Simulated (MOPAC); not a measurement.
# One shape, several levels: CH7NO2SSi (SMILES NC(O)(O)S[SiH3])

Aim: a comparison of 5 runs (AM1, MNDO, PM6, PM6-D3H4, PM7) of CH7NO2SSi. 

The results are computed with MOPAC 23.2.5.

## 1. The system as given

CH7NO2SSi has 13 atoms, charge 0, and is taken as a singlet. SMILES: `NC(O)(O)S[SiH3]`. Geometry: a rough force-field guess. This is one conformer, not always the lowest.

Bond lengths: N1–C2 1.462 Å, C2–O3 1.367 Å, C2–O4 1.428 Å, C2–S5 1.765 Å, S5–Si6 2.160 Å, N1–H7 1.053 Å, N1–H8 0.968 Å, O3–H9 0.985 Å, O4–H10 0.895 Å, Si6–H11 1.495 Å, Si6–H12 1.508 Å, Si6–H13 1.483 Å. Some angles: N1–C2–O3 104.8°, N1–C2–O4 105.0°, N1–C2–S5 108.5°, O3–C2–O4 109.2°, O3–C2–S5 112.6°, O4–C2–S5 115.9°, C2–S5–Si6 101.5°, C2–N1–H7 100.3°, C2–N1–H8 104.2°, C2–O3–H9 104.2°.

## 2. Energy and forces at AM1 (run 1)

calc.mop reads:

```
AM1 DISP GRADIENTS BONDS 1SCF AUX(PRECISION=6) THREADS=1
gradient of CH7NO2SSi

N 1.340500 1 -1.011000 1 -1.280500 1
C 0.610200 1 -0.228000 1 -0.284900 1
O 0.978300 1 -0.761800 1 0.918200 1
O 1.139000 1 1.094100 1 -0.392400 1
S -1.118600 1 -0.394500 1 -0.599200 1
Si -1.962500 1 0.786000 1 1.000900 1
H 0.947100 1 -0.601100 1 -2.167000 1
H 0.920800 1 -1.882500 1 -1.250400 1
H 1.870100 1 -1.144400 1 0.750700 1
H 1.930400 1 0.968700 1 -0.790500 1
H -3.451300 1 0.717100 1 0.888000 1
H -1.586900 1 0.205100 1 2.340700 1
H -1.596700 1 2.217800 1 0.881200 1
```

Started as:

```sh
$ mopac calc.mop
```

calc.out:

```text
MOPAC v23.2.5
AM1 CALCULATION RESULTS
[...]
           Empirical Formula: C H7 N O2 S Si  =    13 atoms
      MOLECULAR POINT GROUP   :   Cs
[...]
     SCF FIELD WAS ACHIEVED
[...]
                              SUM =        -58.44453 KCAL/MOL = FINAL HEAT OF FORMATION
          TOTAL ENERGY            =      -1349.33708 EV
          ELECTRONIC ENERGY       =      -4850.03926 EV
          CORE-CORE REPULSION     =       3500.70217 EV
          COSMO AREA              =        148.25 SQUARE ANGSTROMS
          COSMO VOLUME            =        147.76 CUBIC ANGSTROMS
          GRADIENT NORM           =        203.19600          =       56.35643 PER ATOM
          IONIZATION POTENTIAL    =          9.755778 EV
          HOMO LUMO ENERGIES (EV) =         -9.756 -1.387
          NO. OF FILLED LEVELS    =         19
          MOLECULAR WEIGHT        =        125.2173         POINT GROUP:  Cs
[...]
              NET ATOMIC CHARGES AND DIPOLE CONTRIBUTIONS
  ATOM NO.   TYPE          CHARGE      No. of ELECS.   s-Pop       p-Pop
    1          N          -0.326804        5.3268     1.66906     3.65775
    2          C           0.160042        3.8400     1.22073     2.61923
    3          O          -0.316549        6.3165     1.87048     4.44606
    4          O          -0.320896        6.3209     1.86538     4.45551
    5          S          -0.227418        6.2274     1.90661     4.32081
    6         Si           0.631526        3.3685     0.86421     2.50427
    7          H           0.160268        0.8397     0.83973
    8          H           0.155281        0.8447     0.84472
    9          H           0.237633        0.7624     0.76237
   10          H           0.216030        0.7840     0.78397
   11          H          -0.127031        1.1270     1.12703
   12          H          -0.117172        1.1172     1.11717
[...]
 DIPOLE           X         Y         Z       TOTAL
 POINT-CHG.    -0.099    -0.353    -0.262     0.450
 HYBRID         0.630    -0.287    -0.437     0.818
 SUM            0.531    -0.639    -0.699     1.086
[...]
 * JOB ENDED NORMALLY *
[...]
```

It took 0.04 s on 1 thread of Arm Neoverse N1, shared host.

## 3. Energy and forces at MNDO (run 2)

ch7no2ssi.mop reads:

```
MNDO 1SCF BONDS DISP GRADIENTS AUX(PRECISION=6) THREADS=1
CH7NO2SSi

N 1.340500 1 -1.011000 1 -1.280500 1
C 0.610200 1 -0.228000 1 -0.284900 1
O 0.978300 1 -0.761800 1 0.918200 1
O 1.139000 1 1.094100 1 -0.392400 1
S -1.118600 1 -0.394500 1 -0.599200 1
Si -1.962500 1 0.786000 1 1.000900 1
H 0.947100 1 -0.601100 1 -2.167000 1
H 0.920800 1 -1.882500 1 -1.250400 1
H 1.870100 1 -1.144400 1 0.750700 1
H 1.930400 1 0.968700 1 -0.790500 1
H -3.451300 1 0.717100 1 0.888000 1
H -1.586900 1 0.205100 1 2.340700 1
H -1.596700 1 2.217800 1 0.881200 1
```

Started as:

```sh
$ mopac ch7no2ssi.mop
```

ch7no2ssi.out:

```text
MOPAC v23.2.5
MNDO CALCULATION RESULTS
[...]
           Empirical Formula: C H7 N O2 S Si  =    13 atoms
      MOLECULAR POINT GROUP   :   Cs
[...]
     SCF FIELD WAS ACHIEVED
[...]
                              SUM =        -67.48321 KCAL/MOL = FINAL HEAT OF FORMATION
          TOTAL ENERGY            =      -1394.79710 EV
          ELECTRONIC ENERGY       =      -4908.27425 EV
          CORE-CORE REPULSION     =       3513.47715 EV
          COSMO AREA              =        148.25 SQUARE ANGSTROMS
          COSMO VOLUME            =        147.76 CUBIC ANGSTROMS
          GRADIENT NORM           =        226.14300          =       62.72078 PER ATOM
          IONIZATION POTENTIAL    =         10.265727 EV
          HOMO LUMO ENERGIES (EV) =        -10.266  0.273
          NO. OF FILLED LEVELS    =         19
          MOLECULAR WEIGHT        =        125.2173         POINT GROUP:  Cs
[...]
              NET ATOMIC CHARGES AND DIPOLE CONTRIBUTIONS
  ATOM NO.   TYPE          CHARGE      No. of ELECS.   s-Pop       p-Pop
    1          N          -0.281080        5.2811     1.67738     3.60370
    2          C           0.209179        3.7908     1.23859     2.55223
    3          O          -0.311652        6.3117     1.83092     4.48073
    4          O          -0.314492        6.3145     1.82562     4.48887
    5          S          -0.359157        6.3592     1.86223     4.49693
    6         Si           1.397911        2.6021     1.10459     1.49750
    7          H           0.114553        0.8854     0.88545
    8          H           0.111593        0.8884     0.88841
    9          H           0.206800        0.7932     0.79320
   10          H           0.187467        0.8125     0.81253
   11          H          -0.332073        1.3321     1.33207
   12          H          -0.312616        1.3126     1.31262
[...]
 DIPOLE           X         Y         Z       TOTAL
 POINT-CHG.    -0.704     0.155     0.316     0.787
 HYBRID         0.880    -0.186    -0.268     0.939
 SUM            0.176    -0.031     0.048     0.185
[...]
 * JOB ENDED NORMALLY *
[...]
```

It took 0.04 s on 1 thread of Arm Neoverse N1, shared host.

## 4. Energy and forces at PM6 (run 3)

calc.mop reads:

```
PM6 1SCF BONDS GRADIENTS DISP AUX(PRECISION=6) THREADS=1
CH7NO2SSi, PM6

N      1.340500 1    -1.011000 1    -1.280500 1
C      0.610200 1    -0.228000 1    -0.284900 1
O      0.978300 1    -0.761800 1     0.918200 1
O      1.139000 1     1.094100 1    -0.392400 1
S     -1.118600 1    -0.394500 1    -0.599200 1
Si    -1.962500 1     0.786000 1     1.000900 1
H      0.947100 1    -0.601100 1    -2.167000 1
H      0.920800 1    -1.882500 1    -1.250400 1
H      1.870100 1    -1.144400 1     0.750700 1
H      1.930400 1     0.968700 1    -0.790500 1
H     -3.451300 1     0.717100 1     0.888000 1
H     -1.586900 1     0.205100 1     2.340700 1
H     -1.596700 1     2.217800 1     0.881200 1
```

Started as:

```sh
$ mopac calc.mop
```

calc.out:

```text
MOPAC v23.2.5
PM6 CALCULATION RESULTS
[...]
           Empirical Formula: C H7 N O2 S Si  =    13 atoms
      MOLECULAR POINT GROUP   :   Cs
[...]
     SCF FIELD WAS ACHIEVED
[...]
                              SUM =        -84.24370 KCAL/MOL = FINAL HEAT OF FORMATION
          TOTAL ENERGY            =      -1227.83179 EV
          ELECTRONIC ENERGY       =      -4586.69692 EV
          CORE-CORE REPULSION     =       3358.86512 EV
          COSMO AREA              =        148.25 SQUARE ANGSTROMS
          COSMO VOLUME            =        147.76 CUBIC ANGSTROMS
          GRADIENT NORM           =        148.80267          =       41.27044 PER ATOM
          IONIZATION POTENTIAL    =          9.928965 EV
          HOMO LUMO ENERGIES (EV) =         -9.929 -1.114
          NO. OF FILLED LEVELS    =         19
          MOLECULAR WEIGHT        =        125.2173         POINT GROUP:  Cs
[...]
              NET ATOMIC CHARGES AND DIPOLE CONTRIBUTIONS
  ATOM NO.   TYPE          CHARGE      No. of ELECS.   s-Pop       p-Pop       d-Pop
    1          N          -0.581849        5.5818     1.66226     3.91959
    2          C           0.563190        3.4368     1.07712     2.35969
    3          O          -0.522793        6.5228     1.81290     4.70990
    4          O          -0.540710        6.5407     1.79656     4.74415
    5          S          -0.424891        6.4249     1.92133     4.40304     0.10052
    6         Si           0.362326        3.6377     1.22020     1.87048     0.54699
    7          H           0.243648        0.7564     0.75635
    8          H           0.229725        0.7703     0.77028
    9          H           0.342681        0.6573     0.65732
   10          H           0.317137        0.6829     0.68286
   11          H          -0.003014        1.0030     1.00301
   12          H           0.008673        0.9913     0.99133
[...]
 DIPOLE           X         Y         Z       TOTAL
 POINT-CHG.    -0.561     0.325     0.711     0.963
 HYBRID        -0.112    -0.996    -1.384     1.709
 SUM           -0.673    -0.671    -0.673     1.165
[...]
 * JOB ENDED NORMALLY *
[...]
```

Wall time 0.04 s (1 thread of Arm Neoverse N1, shared host).

Run 4 isn't shown in full; the table further down has it.

## 5. Energy and gradient at PM7 (run 5)

job.mop reads:

```
PM7 1SCF DISP GRADIENTS BONDS AUX(PRECISION=9) THREADS=1
CH7NO2SSi, PM7

N 1.340500 1 -1.011000 1 -1.280500 1
C 0.610200 1 -0.228000 1 -0.284900 1
O 0.978300 1 -0.761800 1 0.918200 1
O 1.139000 1 1.094100 1 -0.392400 1
S -1.118600 1 -0.394500 1 -0.599200 1
Si -1.962500 1 0.786000 1 1.000900 1
H 0.947100 1 -0.601100 1 -2.167000 1
H 0.920800 1 -1.882500 1 -1.250400 1
H 1.870100 1 -1.144400 1 0.750700 1
H 1.930400 1 0.968700 1 -0.790500 1
H -3.451300 1 0.717100 1 0.888000 1
H -1.586900 1 0.205100 1 2.340700 1
H -1.596700 1 2.217800 1 0.881200 1
```

Started as:

```sh
$ mopac job.mop
```

job.out:

```text
MOPAC v23.2.5
PM7 CALCULATION RESULTS
[...]
           Empirical Formula: C H7 N O2 S Si  =    13 atoms
      MOLECULAR POINT GROUP   :   Cs
[...]
     SCF FIELD WAS ACHIEVED
[...]
                              SUM =        -72.98253 KCAL/MOL = FINAL HEAT OF FORMATION
          TOTAL ENERGY            =      -1271.88928 EV
          ELECTRONIC ENERGY       =      -4729.54609 EV
          CORE-CORE REPULSION     =       3457.65681 EV
          COSMO AREA              =        148.25 SQUARE ANGSTROMS
          COSMO VOLUME            =        147.76 CUBIC ANGSTROMS
          GRADIENT NORM           =        170.38449          =       47.25616 PER ATOM
          IONIZATION POTENTIAL    =          9.813176 EV
          HOMO LUMO ENERGIES (EV) =         -9.813 -1.352
          NO. OF FILLED LEVELS    =         19
          MOLECULAR WEIGHT        =        125.2173         POINT GROUP:  Cs
[...]
              NET ATOMIC CHARGES AND DIPOLE CONTRIBUTIONS
  ATOM NO.   TYPE          CHARGE      No. of ELECS.   s-Pop       p-Pop       d-Pop
    1          N          -0.652359        5.6524     1.69917     3.95319
    2          C           0.536181        3.4638     1.09592     2.36790
    3          O          -0.535899        6.5359     1.84832     4.68758
    4          O          -0.549396        6.5494     1.83465     4.71475
    5          S          -0.274306        6.2743     1.89017     4.29030     0.09384
    6         Si           0.087487        3.9125     0.92159     2.87119     0.11973
    7          H           0.268267        0.7317     0.73173
    8          H           0.257766        0.7422     0.74223
    9          H           0.351517        0.6485     0.64848
   10          H           0.328792        0.6712     0.67121
   11          H           0.056690        0.9433     0.94331
   12          H           0.064770        0.9352     0.93523
[...]
 DIPOLE           X         Y         Z       TOTAL
 POINT-CHG.    -0.834    -0.100     0.065     0.843
 HYBRID         0.303    -0.602    -0.809     1.053
 SUM           -0.531    -0.702    -0.744     1.153
[...]
 * JOB ENDED NORMALLY *
[...]
```

Wall time 0.04 s (1 thread of Arm Neoverse N1, shared host).

## 6. Overview of the runs

| run | level | heat of formation (kcal/mol) | dipole moment (D) | HOMO energy (eV) | LUMO energy (eV) | wall time |
| --- | --- | --- | --- | --- | --- | --- |
| 1 | AM1 | -58.44 | 1.09 | -9.76 | -1.39 | 0.04 s |
| 2 | MNDO | -67.48 | 0.19 | -10.27 | 0.27 | 0.04 s |
| 3 | PM6 | -84.24 | 1.16 | -9.93 | -1.11 | 0.04 s |
| 4 | PM6-D3H4 | -80.80 | 1.16 | -9.93 | -1.11 | 0.06 s |
| 5 | PM7 | -72.98 | 1.15 | -9.81 | -1.35 | 0.04 s |

## 7. Summary of results

| quantity | value |
| --- | --- |
| run 5: total energy | -46.74107 Eh |
| run 5: dipole moment | 1.15 D |
| run 5: HOMO energy | -9.81 eV |
| run 5: LUMO energy | -1.35 eV |
| run 5: HOMO–LUMO gap | 8.46 eV |
| run 5: dispersion energy | -2.17 kJ/mol |
| run 5: heat of formation at this unrelaxed shape | -73.0 kcal/mol |
| run 5: largest force on an atom | 3.410 eV/Å |

What this shows: The dipole moment runs from 0.19 D (MNDO) to 1.16 D (PM6). The HOMO–LUMO gap runs from 8.37 eV (AM1) to 10.54 eV (MNDO). All runs together took 0.22 s, the longest 0.06 s.
